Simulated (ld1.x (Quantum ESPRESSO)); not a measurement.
# A TM potential for Pt, from input to tests

Aim: build the potential from the settings below, then test how well it stands in for the atom: other configurations, scattering, ghost states and the plane-wave cutoff that it needs.

Method: ld1.x (Quantum ESPRESSO) 7.5, PBEsol, scalar-relativistic.

## 1. Settings

Typed settings, in words:

```
element                 : platinum (Pt, Z = 78)
type                    : norm-conserving Troullier–Martins (Kleinman–Bylander form)
frozen core             : [Xe] 4f14
valence charge          : 10
reference configuration : 5d9 6s0 6p1
partial waves           : 6s (bound, empty): rc 2.20 bohr; 6p (bound): rc 3.55 bohr; 5d (bound): rc 1.20 bohr
local potential         : the d channel
core correction         : a·sin(br)/r model core, default radius (core density twice the valence density)
```

The nodes and maxima of the atom's own shells, from an earlier all-electron run, set the scale for the radii.

All-electron outer shells of the reference configuration (PBEsol, scalar-relativistic, ld1.x):

```csv
shell,level (eV),outermost node (bohr),outermost maximum (bohr)
4f,-72.17,–,0.38
5p,-58.12,0.53,0.98
5d,-8.14,0.57,1.26
6s,-7.17,1.14,2.32
6p,-1.82,1.36,3.42
```

## 2. Generating the potential

File Pt.in:

```
 &input
   title='Pt', zed=78., rel=1, dft='PBESOL', iswitch=3,
   config='[Xe] 4f14 5d9 6s0 6p1',
   nld=3, rlderiv=3.85, eminld=-3.0, emaxld=5.0, deld=0.02
 /
 &inputp
   pseudotype=2, tm=.true., lloc=2,
   nlcc=.true.,
   file_pseudopw='Pt.UPF', file_wfcaegen='ae.wfc', file_wfcncgen='nc.wfc', file_beta='beta', file_chi='chi'
 /
3
6S  1  0   0.00   0.00  2.20  2.20  0.0
6P  2  1   1.00   0.00  3.55  3.55  0.0
5D  3  2   9.00   0.00  1.20  1.20  0.0
 &test
   configts(1)='5d9 6s0 6p1'
 /
```

On the command line:

```console
ld1.x < Pt.in > Pt.out
```

The output, Pt.out (without the banner and most projector matrices):

```text
     Program LD1 v.7.5
     --------------------------- All-electron run ----------------------------

     Pt
     scalar relativistic calculation

     atomic number is 78.00
     dft =PBESOL   lsd =0 sic =0 latt =0  beta=0.20 tr2=1.0E-14
     Exchange-correlation= PBESOL
                           (   1   4  10   8   0   0   0)
     mesh =1277 r(mesh) =  98.81913 a.u. xmin = -7.00 dx = 0.01250
     1 Ry =  13.60569312 eV, c = 137.03599908

     n l     nl                  e(Ry)          e(Ha)          e(eV)
     1 0     1S 1( 2.00)     -5763.2778     -2881.6389    -78413.3895
     2 0     2S 1( 2.00)     -1012.5894      -506.2947    -13776.9800
     2 1     2P 1( 6.00)      -877.5707      -438.7854    -11939.9580
     3 0     3S 1( 2.00)      -237.9492      -118.9746     -3237.4635
     3 1     3P 1( 6.00)      -198.6395       -99.3198     -2702.6282
     4 0     4S 1( 2.00)       -51.2236       -25.6118      -696.9324
     4 1     4P 1( 6.00)       -38.3334       -19.1667      -521.5527
     3 2     3D 1(10.00)      -156.0253       -78.0127     -2122.8325
     5 0     5S 1( 2.00)        -7.6392        -3.8196      -103.9361
     5 1     5P 1( 6.00)        -4.2718        -2.1359       -58.1206
     4 2     4D 1(10.00)       -22.6895       -11.3447      -308.7062
     4 3     4F 1(14.00)        -5.3042        -2.6521       -72.1667
     5 2     5D 1( 9.00)        -0.5983        -0.2992        -8.1404
     6 0     6S 1( 0.00)        -0.5272        -0.2636        -7.1727
     6 1     6P 1( 1.00)        -0.1341        -0.0670        -1.8240

     final scf error:  6.0E-15 reached in  33 iterations

     Etot =  -36816.355703 Ry,  -18408.177852 Ha, -500912.037607 eV

     Ekin =   41067.789951 Ry,   20533.894975 Ha,  558755.747307 eV
     Encl =  -91498.842455 Ry,  -45749.421227 Ha,-1244905.171546 eV
     Eh   =   14312.603258 Ry,    7156.301629 Ha,  194732.887719 eV
     Exc  =    -697.906457 Ry,    -348.953229 Ha,   -9495.501088 eV

     normalization and overlap integrals

     s(1S/1S) =  1.000000  <r> =   0.0171  <r2> =    0.0004  r(max) =   0.0106
     s(2S/2S) =  1.000000  <r> =   0.0724  <r2> =    0.0062  r(max) =   0.0612
     s(2P/2P) =  1.000000  <r> =   0.0652  <r2> =    0.0052  r(max) =   0.0507
     s(3S/3S) =  1.000000  <r> =   0.1871  <r2> =    0.0401  r(max) =   0.1726
     s(3P/3P) =  1.000000  <r> =   0.1882  <r2> =    0.0411  r(max) =   0.1726
     s(4S/4S) =  1.000000  <r> =   0.4151  <r2> =    0.1945  r(max) =   0.3890
     s(4P/4P) =  1.000000  <r> =   0.4420  <r2> =    0.2221  r(max) =   0.4089
     s(3D/3D) =  1.000000  <r> =   0.1705  <r2> =    0.0340  r(max) =   0.1396
     s(5S/5S) =  1.000000  <r> =   0.9523  <r2> =    1.0182  r(max) =   0.8657
     s(5P/5P) =  1.000000  <r> =   1.1045  <r2> =    1.3819  r(max) =   0.9810
     s(4D/4D) =  1.000000  <r> =   0.4683  <r2> =    0.2536  r(max) =   0.4193
     s(4F/4F) =  1.000000  <r> =   0.5162  <r2> =    0.3248  r(max) =   0.3842
     s(5D/5D) =  1.000000  <r> =   1.6692  <r2> =    3.3620  r(max) =   1.2596
     s(6S/6S) =  1.000000  <r> =   2.8333  <r2> =    9.2183  r(max) =   2.3240
     s(6P/6P) =  1.000000  <r> =   4.5377  <r2> =   24.4761  r(max) =   3.4239

     ------------------------ End of All-electron run ------------------------

     --------------------- Generating NC pseudopotential ---------------------

      Generating local pot.: lloc=2, matching radius rcloc =   1.2000

      Computing core charge for nlcc:

       r > 1.08 : true rho core
       r < 1.08 : rho core = a sin(br)/r    a=  18.25  b=   2.31

      Integrated core pseudo-charge :  12.88

      Wfc   6S  rcut= 2.211  Using Troullier-Martins method

      Wfc   6P  rcut= 3.555  Using Troullier-Martins method

     ------------------- End of pseudopotential generation -------------------

     [... the all-electron block is printed once more ...]


     Computing logarithmic derivative in   3.85573
     Computing logarithmic derivative in   3.85573
     Computing the partial wave expansion
     R is outside the sphere for l=    0 j= 0.00
     R is outside the sphere for l=    1 j= 0.00
       no projector for channel:   2

     ---------------------- Testing the pseudopotential ----------------------

     Pt
     scalar relativistic calculation

     atomic number is 78.00   valence charge is 10.00
     dft =PBESOL   lsd =0 sic =0 latt =0  beta=0.20 tr2=1.0E-14
     mesh =1277 r(mesh) =  98.81913 xmin = -7.00 dx = 0.01250

     n l     nl             e AE (Ry)        e PS (Ry)    De AE-PS (Ry)
     3 2     5D   1( 9.00)       -0.59831       -0.59827       -0.00004
     1 0     6S   1( 0.00)       -0.52718       -0.52718        0.00000
     2 1     6P   1( 1.00)       -0.13406       -0.13406        0.00000

     eps = 1.9E-15  iter = 11

     Etot =  -36816.355703 Ry,  -18408.177852 Ha, -500912.037607 eV
     Etotps =   -74.949923 Ry,     -37.474962 Ha,   -1019.745656 eV

     Ekin =      41.420710 Ry,      20.710355 Ha,     563.557470 eV
     Encl =    -130.997745 Ry,     -65.498873 Ha,   -1782.315120 eV
     Ehrt =      48.970750 Ry,      24.485375 Ha,     666.280997 eV
     Ecxc =     -34.508819 Ry,     -17.254410 Ha,    -469.516402 eV
     (Ecc =     -21.885369 Ry,     -10.942685 Ha,    -297.765620 eV)
     Epseu=       0.165181 Ry,       0.082590 Ha,       2.247400 eV

     ---------------------- End of pseudopotential test ----------------------
```

Wall time 2.7 s (1 thread of Neoverse-N1, shared host). This counts the later configuration tests of the new file too.

All-electron and pseudo partial waves u(r) = r·R(r), from the program's wave files:

| r (bohr) | 6s AE | 6s PS | 6p AE | 6p PS |
| --- | --- | --- | --- | --- |
| 0.178 | -0.0856 | 0.0173 | -0.0506 | 0.0026 |
| 0.355 | 0.1912 | 0.0371 | 0.1170 | 0.0105 |
| 0.533 | -0.1116 | 0.0626 | -0.0188 | 0.0237 |
| 0.710 | -0.3089 | 0.0969 | -0.1583 | 0.0421 |
| 0.888 | -0.2643 | 0.1443 | -0.1935 | 0.0659 |
| 1.065 | -0.0886 | 0.2074 | -0.1480 | 0.0947 |
| 1.243 | 0.1195 | 0.2878 | -0.0622 | 0.1288 |
| 1.420 | 0.3054 | 0.3806 | 0.0349 | 0.1672 |
| 1.598 | 0.4523 | 0.4766 | 0.1291 | 0.2095 |
| 1.775 | 0.5563 | 0.5611 | 0.2125 | 0.2542 |
| 1.953 | 0.6234 | 0.6237 | 0.2839 | 0.3000 |
| 2.130 | 0.6596 | 0.6596 | 0.3422 | 0.3442 |
| 2.308 | 0.6722 | 0.6722 | 0.3890 | 0.3852 |
| 2.485 | 0.6670 | 0.6670 | 0.4253 | 0.4205 |
| 2.662 | 0.6491 | 0.6491 | 0.4525 | 0.4491 |
| 2.840 | 0.6222 | 0.6222 | 0.4721 | 0.4704 |
| 3.018 | 0.5895 | 0.5895 | 0.4852 | 0.4846 |
| 3.195 | 0.5536 | 0.5536 | 0.4928 | 0.4927 |
| 3.373 | 0.5159 | 0.5159 | 0.4959 | 0.4959 |
| 3.550 | 0.4780 | 0.4780 | 0.4954 | 0.4954 |
| 3.728 | 0.4404 | 0.4404 | 0.4917 | 0.4917 |
| 3.905 | 0.4043 | 0.4043 | 0.4856 | 0.4856 |
| 4.083 | 0.3696 | 0.3696 | 0.4774 | 0.4774 |
| 4.260 | 0.3371 | 0.3371 | 0.4677 | 0.4677 |
| 4.438 | 0.3064 | 0.3064 | 0.4566 | 0.4566 |
| 4.615 | 0.2780 | 0.2780 | 0.4445 | 0.4445 |

## 3. Transferability test

File Pt.test.in:

```
 &input
   title='Pt', zed=78., rel=1, dft='PBESOL', iswitch=2,
   config='[Xe] 4f14 5d9 6s0 6p1'
 /
 &test
   file_pseudo='Pt.UPF', nconf=8,
   configts(1)='5d9 6s0 6p1',
   configts(2)='5d9 6s1 6p0',
   configts(3)='5d9 6s0 6p0',
   configts(4)='5d8 6s0 6p0',
   configts(5)='5d8 6s2 6p0',
   configts(6)='5d9 6s0.5 6p0',
   configts(7)='5d9.5 6s0.5 6p0',
   configts(8)='5d8 6s1 6p0'
 /
```

On the command line:

```console
ld1.x < Pt.test.in > Pt.test.out
```

Pt.test.out, the pseudopotential blocks, each with the warnings that came before it:

```text
     ---------------------- Testing the pseudopotential ----------------------

     Pt
     scalar relativistic calculation

     atomic number is 78.00   valence charge is 10.00
     dft =PBESOL   lsd =0 sic =0 latt =0  beta=0.20 tr2=1.0E-14
     mesh =1277 r(mesh) =  98.81913 xmin = -7.00 dx = 0.01250

     n l     nl             e AE (Ry)        e PS (Ry)    De AE-PS (Ry)
     3 2     5D   1( 9.00)       -0.59831       -0.59827       -0.00004
     1 0     6S   1( 0.00)       -0.52718       -0.52718        0.00000
     2 1     6P   1( 1.00)       -0.13406       -0.13406        0.00000

     eps = 4.9E-15  iter = 11

     Etot =  -36816.355703 Ry,  -18408.177852 Ha, -500912.037607 eV
     Etotps =   -74.949923 Ry,     -37.474961 Ha,   -1019.745649 eV

     Ekin =      41.420710 Ry,      20.710355 Ha,     563.557464 eV
     Encl =    -130.997744 Ry,     -65.498872 Ha,   -1782.315099 eV
     Ehrt =      48.970749 Ry,      24.485375 Ha,     666.280986 eV
     Ecxc =     -34.508819 Ry,     -17.254409 Ha,    -469.516400 eV
     (Ecc =     -21.885369 Ry,     -10.942685 Ha,    -297.765620 eV)
     Epseu=       0.165181 Ry,       0.082590 Ha,       2.247400 eV

     ---------------------- End of pseudopotential test ----------------------

     ---------------------- Testing the pseudopotential ----------------------

     Pt
     [...]
     n l     nl             e AE (Ry)        e PS (Ry)    De AE-PS (Ry)
     3 2     5D   1( 9.00)       -0.45326       -0.45375        0.00049
     1 0     6S   1( 1.00)       -0.41873       -0.41803       -0.00070
     2 1     6P   1( 0.00)       -0.05721       -0.05683       -0.00038

     eps = 8.9E-15  iter = 10

     Etot =  -36816.733069 Ry,  -18408.366535 Ha, -500917.171929 eV
     Etotps =   -75.327232 Ry,     -37.663616 Ha,   -1024.879205 eV
     dEtot_ae =      -0.377366 Ry
     dEtot_ps =      -0.377309 Ry,   Delta E=      -0.000056 Ry

     [...]
     ---------------------- End of pseudopotential test ----------------------

     ---------------------- Testing the pseudopotential ----------------------

     Pt
     [...]
     n l     nl             e AE (Ry)        e PS (Ry)    De AE-PS (Ry)
     3 2     5D   1( 9.00)       -1.05345       -1.05258       -0.00086
     1 0     6S   1( 0.00)       -0.94766       -0.94900        0.00134
     2 1     6P   1( 0.00)       -0.48245       -0.48341        0.00096

     eps = 1.7E-16  iter = 11

     Etot =  -36816.055030 Ry,  -18408.027515 Ha, -500907.946740 eV
     Etotps =   -74.648748 Ry,     -37.324374 Ha,   -1015.647951 eV
     dEtot_ae =       0.300673 Ry
     dEtot_ps =       0.301175 Ry,   Delta E=      -0.000502 Ry

     [...]
     ---------------------- End of pseudopotential test ----------------------

     Warning: n=2, l=1 expected 0 nodes, found 1
     ---------------------- Testing the pseudopotential ----------------------

     Pt
     [...]
     n l     nl             e AE (Ry)        e PS (Ry)    De AE-PS (Ry)
     3 2     5D   1( 8.00)       -1.90428       -1.90867        0.00439
     1 0     6S   1( 0.00)       -1.62648       -1.62719        0.00071
     2 1     6P   1( 0.00)       -1.04624       -1.04624        0.00000

     eps = 4.9E-16  iter = 10

     Etot =  -36814.585326 Ry,  -18407.292663 Ha, -500887.950396 eV
     Etotps =   -73.177655 Ry,     -36.588827 Ha,    -995.632714 eV
     dEtot_ae =       1.770377 Ry
     dEtot_ps =       1.772268 Ry,   Delta E=      -0.001891 Ry

     [...]
     ---------------------- End of pseudopotential test ----------------------

     ---------------------- Testing the pseudopotential ----------------------

     Pt
     [...]
     n l     nl             e AE (Ry)        e PS (Ry)    De AE-PS (Ry)
     3 2     5D   1( 8.00)       -0.59320       -0.59965        0.00646  !
     1 0     6S   1( 2.00)       -0.48126       -0.47820       -0.00305
     2 1     6P   1( 0.00)       -0.08195       -0.08010       -0.00186

     eps = 6.8E-16  iter =  9

     Etot =  -36816.660455 Ry,  -18408.330227 Ha, -500916.183964 eV
     Etotps =   -75.249888 Ry,     -37.624944 Ha,   -1023.826880 eV
     dEtot_ae =      -0.304752 Ry
     dEtot_ps =      -0.299965 Ry,   Delta E=      -0.004787 Ry

     [...]
     ---------------------- End of pseudopotential test ----------------------

     ---------------------- Testing the pseudopotential ----------------------

     Pt
     [...]
     n l     nl             e AE (Ry)        e PS (Ry)    De AE-PS (Ry)
     3 2     5D   1( 9.00)       -0.74343       -0.74320       -0.00023
     1 0     6S   1( 0.50)       -0.67585       -0.67598        0.00013
     2 1     6P   1( 0.00)       -0.25856       -0.25866        0.00009

     eps = 6.2E-17  iter =  8

     Etot =  -36816.460210 Ry,  -18408.230105 Ha, -500913.459495 eV
     Etotps =   -75.054429 Ry,     -37.527215 Ha,   -1021.167532 eV
     dEtot_ae =      -0.104507 Ry
     dEtot_ps =      -0.104506 Ry,   Delta E=      -0.000000 Ry

     [...]
     ---------------------- End of pseudopotential test ----------------------

     ---------------------- Testing the pseudopotential ----------------------

     Pt
     [...]
     n l     nl             e AE (Ry)        e PS (Ry)    De AE-PS (Ry)
     3 2     5D   1( 9.50)       -0.38898       -0.38825       -0.00074
     1 0     6S   1( 0.50)       -0.38898       -0.38977        0.00079
     2 1     6P   1( 0.00)       -0.04572       -0.04585        0.00013

     eps = 1.1E-15  iter = 12

     Etot =  -36816.741725 Ry,  -18408.370862 Ha, -500917.289692 eV
     Etotps =   -75.335626 Ry,     -37.667813 Ha,   -1024.993404 eV
     dEtot_ae =      -0.386021 Ry
     dEtot_ps =      -0.385703 Ry,   Delta E=      -0.000318 Ry

     [...]
     ---------------------- End of pseudopotential test ----------------------

     ---------------------- Testing the pseudopotential ----------------------

     Pt
     [...]
     n l     nl             e AE (Ry)        e PS (Ry)    De AE-PS (Ry)
     3 2     5D   1( 8.00)       -1.21561       -1.22057        0.00496
     1 0     6S   1( 1.00)       -1.03006       -1.02794       -0.00212
     2 1     6P   1( 0.00)       -0.53278       -0.67028        0.13750  !

     eps = 5.6E-16  iter =  9

     Etot =  -36815.909838 Ry,  -18407.954919 Ha, -500905.971306 eV
     Etotps =   -74.501716 Ry,     -37.250858 Ha,   -1013.647487 eV
     dEtot_ae =       0.445865 Ry
     dEtot_ps =       0.448207 Ry,   Delta E=      -0.002342 Ry

     [...]
     ---------------------- End of pseudopotential test ----------------------
```

The tests as a table, with energies relative to 5d9 6s0 6p1. A star marks tests that logged a warning.

```csv
valence configuration,charge,ΔE all-electron (eV),error AE − PS (meV)
5d9 6s1 6p0,0,-5.134,-0.8
5d9 6s0 6p0,+1,4.091,-6.8
5d8 6s0 6p0 *,+2,24.087,-26
5d8 6s2 6p0,0,-4.146,-65
5d9 6s0.5 6p0,+0.5,-1.422,0.0
5d9.5 6s0.5 6p0,0,-5.252,-4.3
5d8 6s1 6p0,+1,6.066,-32
```

## 4. Logarithmic derivatives

Taken from the files of the generation run. The phase is arctan(r·u′/u) with u = r·R, unwrapped, with energies in Ry. A pole is an energy at which the radial function vanishes at the test radius. The pseudo phase is shifted by a multiple of π to meet the all-electron one at the reference energy. Levels narrower than the energy grid can be missing from the poles. The last column is the largest difference on the grid between −1 and +1 Ry.

```tsv
channel	radius (bohr)	reference (Ry)	poles AE	poles PS	window around the reference with phases within 0.05 rad (Ry)	largest difference near zero (rad)
s	3.86	-0.53	-0.21, 3.25	-0.21, 3.01	below 1.0	0.017
p	3.86	-0.13	0.63, 4.37	-0.79, 0.64, 4.16	above -0.8	3.105
d	3.86	-0.60	-0.56, 2.08	-0.56, 2.08	below 3.7	0.004
```

Phases (rad) along the scan:

| E (Ry) | p AE | p PS | s AE | s PS |
| --- | --- | --- | --- | --- |
| -3.00 | 1.413 | 4.554 | 1.407 | 1.407 |
| -2.52 | 1.397 | 4.538 | 1.388 | 1.388 |
| -2.04 | 1.373 | 4.514 | 1.360 | 1.360 |
| -1.56 | 1.338 | 4.478 | 1.309 | 1.309 |
| -1.08 | 1.271 | 4.408 | 1.172 | 1.172 |
| -0.60 | 1.088 | 1.096 | -0.648 | -0.648 |
| -0.12 | -0.361 | -0.361 | -1.618 | -1.619 |
| 0.36 | -1.453 | -1.450 | -1.784 | -1.786 |
| 0.84 | -1.632 | -1.628 | -2.028 | -2.045 |
| 1.32 | -1.757 | -1.750 | -3.248 | -3.414 |
| 1.80 | -1.991 | -1.978 | -4.365 | -4.409 |
| 2.28 | -3.327 | -3.333 | -4.574 | -4.598 |
| 2.76 | -4.389 | -4.408 | -4.659 | -4.681 |
| 3.24 | -4.575 | -4.589 | -4.712 | -4.739 |
| 3.72 | -4.651 | -4.666 | -4.755 | -4.798 |
| 4.20 | -4.699 | -4.716 | -4.802 | -4.897 |
| 4.68 | -4.737 | -4.761 | -4.870 | -5.313 |

## 5. Plane-wave convergence, by spherical Bessel functions

This step uses the generator's waves and projectors in a separate script. Basis: spherical Bessel functions vanishing at 20 bohr, q² up to the cutoff; potential fixed at the reference.

All-electron valence levels (Ry): 6s -0.5272, 6p -0.1341, 5d -0.5983. The lowest levels of each channel (Ry) by cutoff; the last column sums, over occupied levels, occupation times the distance from the level at 400 Ry. A positive value at high cutoff is not a bound level.

| cutoff (Ry) | s #1 | s #2 | p #1 | p #2 | d #1 | f #1 | Σ f·Δε (mRy) |
| --- | --- | --- | --- | --- | --- | --- | --- |
| 8 | -1.4968 | -0.5196 | -0.1340 | 0.0230 | -0.0539 | 0.0885 | 4899.1 |
| 12 | -3.2597 | -0.5220 | -0.1341 | 0.0230 | -0.2311 | 0.0884 | 3304.8 |
| 21 | -4.6035 | -0.5268 | -0.5514 | -0.1341 | -0.5112 | 0.0884 | 783.7 |
| 30 | -4.7483 | -0.5270 | -0.7713 | -0.1341 | -0.5830 | 0.0884 | 137.3 |
| 40 | -4.7587 | -0.5272 | -0.7980 | -0.1341 | -0.5976 | 0.0884 | 6.1 |
| 50 | -4.7588 | -0.5272 | -0.7994 | -0.1341 | -0.5979 | 0.0884 | 3.0 |
| 70 | -4.7589 | -0.5272 | -0.7995 | -0.1341 | -0.5982 | 0.0884 | 0.8 |
| 90 | -4.7589 | -0.5272 | -0.7996 | -0.1341 | -0.5982 | 0.0884 | 0.6 |
| 400 | -4.7590 | -0.5272 | -0.7996 | -0.1341 | -0.5983 | 0.0884 | 0.0 |

The sum stays within 10 mRy from 40 Ry and within 1 mRy from 70 Ry. The sum leaves out empty levels, which can need more. Ghost test: ghost states, bound below the all-electron valence or empty levels of the same l: s at -64.7 eV, p at -10.9 eV.

## 6. What came out

```
                                                quantity                           value
               cutoffs for 10 and 1 mRy, occupied levels                 40 Ry and 70 Ry
                                            bound ghosts  s at -64.75 eV, p at -10.88 eV
                            largest test error (AE − PS)        -65 meV, for 5d8 6s2 6p0
largest phase difference near zero energy, channels read                       3.105 rad
```

In words: A bound ghost (s, p) makes it unfit for use: electrons can fall into a state that the atom doesn't have. The worst unpolarised test, 5d8 6s2 6p0, is off by 65 meV on 4.1 eV; by total energies transferability rates as fair. It counts as of middling hardness, with 40 Ry needed at the looser tolerance. The slowest occupied level is 5d: taken alone it needs 40 Ry to come within 1 mRy, against 6 Ry or less for 6p. Near zero energy the largest phase difference among the channels read is 3.10 rad, in the p channel. A step near π is an extra or missing state, not a misfit of shape. The pseudo curves have a pole with no partner nearby in the atom's: p at -0.79 Ry. All of this concerns the isolated atom, not yet a solid.
